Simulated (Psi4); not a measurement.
# SeF (Selenium monofluoride): UMP2/def2-SVP (density fitting with def2-universal-jkfit, density fitting for correlation, sweep point 3)

What is the vertical electron affinity of SeF (Selenium monofluoride) at UMP2/def2-SVP (density fitting with def2-universal-jkfit, density fitting for correlation, sweep point 3)? 

The results are computed with Psi4 1.11.

4 further runs of the same task are left out: 2 for a known fault of the program, 2 set aside as unsound or not needed.

### 1 The structure to begin with

SeF has 2 atoms, charge 0, and is taken as a doublet. As SMILES, `F[Se]`. The shape is that of a PBE0-D4/def2-TZVP optimisation.

Bond lengths: F1–Se2 1.737 Å.

### 2 The energy at UMP2/def2-SVP (density fitting with def2-universal-jkfit, density fitting for correlation, sweep point 3)

The input, calc.dat:

```
memory 1600 MB

molecule {
  0 2
  F      0.000000     0.000000     0.035070
  Se     0.000000     0.000000     1.772540
  symmetry c1
}

set basis def2-SVP
set reference uhf
set puream true
set scf_type df
set num_frozen_docc 10
set df_basis_scf def2-universal-jkfit
set maxiter 100

energy_value, wavefunction = energy('mp2', return_wfn=True)
print_variables()
```

Started as:

```bash
$ psi4 calc.dat calc.out -n 1
```

calc.out:

```text
[...]
  Running in c1 symmetry.
[...]
  Nuclear repulsion =   93.197710731707588
[...]
  Multiplicity = 2
[...]
  Nalpha       = 22
  Nbeta        = 21
[...]
    Number of basis functions: 46
[...]
   @DF-UHF iter   1: -2498.49854434923691   -3.11030e+00   3.16408e-02 DIIS/ADIIS
[...]
   @DF-UHF iter  15: -2498.85328355079537   -1.81899e-12   2.80727e-09 DIIS
[...]
   @S^2 Observed:                7.593955821E-01
[...]
    Orbital Energies [Eh]
    ---------------------
    Alpha Occupied:
       1A   -460.869080     2A    -60.694249     3A    -54.314023
       4A    -54.310626     5A    -54.307719     6A    -26.293037
       7A     -8.978309     8A     -6.721531     9A     -6.714558
      10A     -6.699783    11A     -2.710225    12A     -2.708095
      13A     -2.692991    14A     -2.690591    15A     -2.686648
      16A     -1.560842    17A     -0.932162    18A     -0.684892
      19A     -0.673236    20A     -0.634040    21A     -0.439909
      22A     -0.381210
    Alpha Virtual:
      23A      0.081069    24A      0.365660    25A      0.605509
[...]
  @DF-UHF Final Energy: -2498.85328355079537
   => Energetics <=
    Nuclear Repulsion Energy =             93.1977107317075877
    One-Electron Energy =               -3667.3993713540576209
    Two-Electron Energy =                1075.3483770715547507
    Total Energy =                      -2498.8532835507953678
  UHF NO Occupations:
  HONO-2 :   20  A 1.9997690
  HONO-1 :   21  A 1.9956762
[...]
 Multipole Moments:
 ------------------------------------------------------------------------------------
     Multipole            Electronic (a.u.)      Nuclear  (a.u.)        Total (a.u.)
 ------------------------------------------------------------------------------------
 L = 1.  Multiply by 2.5417464519 to convert [e a0] to [Debye]
 Dipole X            :          0.0000000            0.0000000            0.0000000
 Dipole Y            :          0.0000000            0.0000000            0.0000000
 Dipole Z            :          3.2788893           -2.4331901            0.8456992
 Magnitude           :                                                    0.8456992
[...]
```

Wall time 3.6 s (1 thread of Intel Xeon at 2.70GHz, shared host); peak memory 0.2 GiB.

### 3 The singlet anion at the same level

The input, input.dat:

```
memory 1600 MB

molecule mol {
  -1 1
  F      0.000000     0.000000     0.035070
  Se     0.000000     0.000000     1.772540
  symmetry c1
}

set basis def2-SVP
set puream true
set scf_type df
set num_frozen_docc 10
set df_basis_scf def2-universal-jkfit

result, w = energy('mp2', return_wfn=True)
print_variables()
```

Started as:

```bash
$ psi4 input.dat output.dat -n 1
```

output.dat:

```text
[...]
  Running in c1 symmetry.
[...]
  Nuclear repulsion =   93.197710731707588
[...]
  Multiplicity = 1
[...]
  Nalpha       = 22
  Nbeta        = 22
[...]
    Number of basis functions: 46
[...]
   @DF-RHF iter   1: -2498.39859006741062   -3.01034e+00   3.37489e-02 DIIS/ADIIS
[...]
   @DF-RHF iter  11: -2498.88663033297098   -1.81899e-12   1.92332e-09 DIIS
[...]
    Orbital Energies [Eh]
    ---------------------
    Doubly Occupied:
       1A   -460.510036     2A    -60.336212     3A    -53.954199
       4A    -53.951378     5A    -53.951378     6A    -25.997360
       7A     -8.616867     8A     -6.360332     9A     -6.345825
      10A     -6.345825    11A     -2.351199    12A     -2.343449
      13A     -2.343449    14A     -2.326852    15A     -2.326852
      16A     -1.272218    17A     -0.585059    18A     -0.391273
      19A     -0.391273    20A     -0.335996    21A     -0.062280
      22A     -0.062280
[...]
  @DF-RHF Final Energy: -2498.88663033297098
   => Energetics <=
    Nuclear Repulsion Energy =             93.1977107317075877
    One-Electron Energy =               -3681.8454995277670605
    Two-Electron Energy =                1089.7611584630885773
    Total Energy =                      -2498.8866303329709808
[...]
 Multipole Moments:
 ------------------------------------------------------------------------------------
     Multipole            Electronic (a.u.)      Nuclear  (a.u.)        Total (a.u.)
 ------------------------------------------------------------------------------------
 L = 1.  Multiply by 2.5417464519 to convert [e a0] to [Debye]
 Dipole X            :          0.0000000            0.0000000            0.0000000
 Dipole Y            :         -0.0000000            0.0000000           -0.0000000
 Dipole Z            :          2.8584884           -2.4331901            0.4252983
 Magnitude           :                                                    0.4252983
[...]
```

It took 3.6 s on 1 thread of Intel Xeon at 2.70GHz, shared host; peak memory 0.2 GiB.

### 4 Outcome

Level: UMP2/def2-SVP (density fitting with def2-universal-jkfit, density fitting for correlation, sweep point 3), 10 core orbitals frozen.

```
                                                               quantity           value
                                              doublet SeF: total energy  -2499.24884 Eh
doublet SeF: HOMO energy (Hartree–Fock orbitals) (highest over α and β)        -9.85 eV
 doublet SeF: LUMO energy (Hartree–Fock orbitals) (lowest over α and β)        -0.17 eV
              doublet SeF: correlation energy (10 core orbitals frozen)      -395.6 mEh
                         doublet SeF: ⟨S²⟩ of the reference determinant           0.759
                                            singlet anion: total energy  -2499.29678 Eh
                     singlet anion: HOMO energy (Hartree–Fock orbitals)        -1.69 eV
                     singlet anion: LUMO energy (Hartree–Fock orbitals)        10.38 eV
   singlet anion: HOMO–LUMO gap (to an unbound level, set by the basis)        12.07 eV
            singlet anion: correlation energy (10 core orbitals frozen)      -410.1 mEh
                      vertical electron affinity (to the singlet anion)        1.304 eV
```

**Reading.** At fixed nuclei the extra electron is bound by 1.30 eV (126 kJ/mol). The basis has no diffuse functions, so the error can be as large as this value.
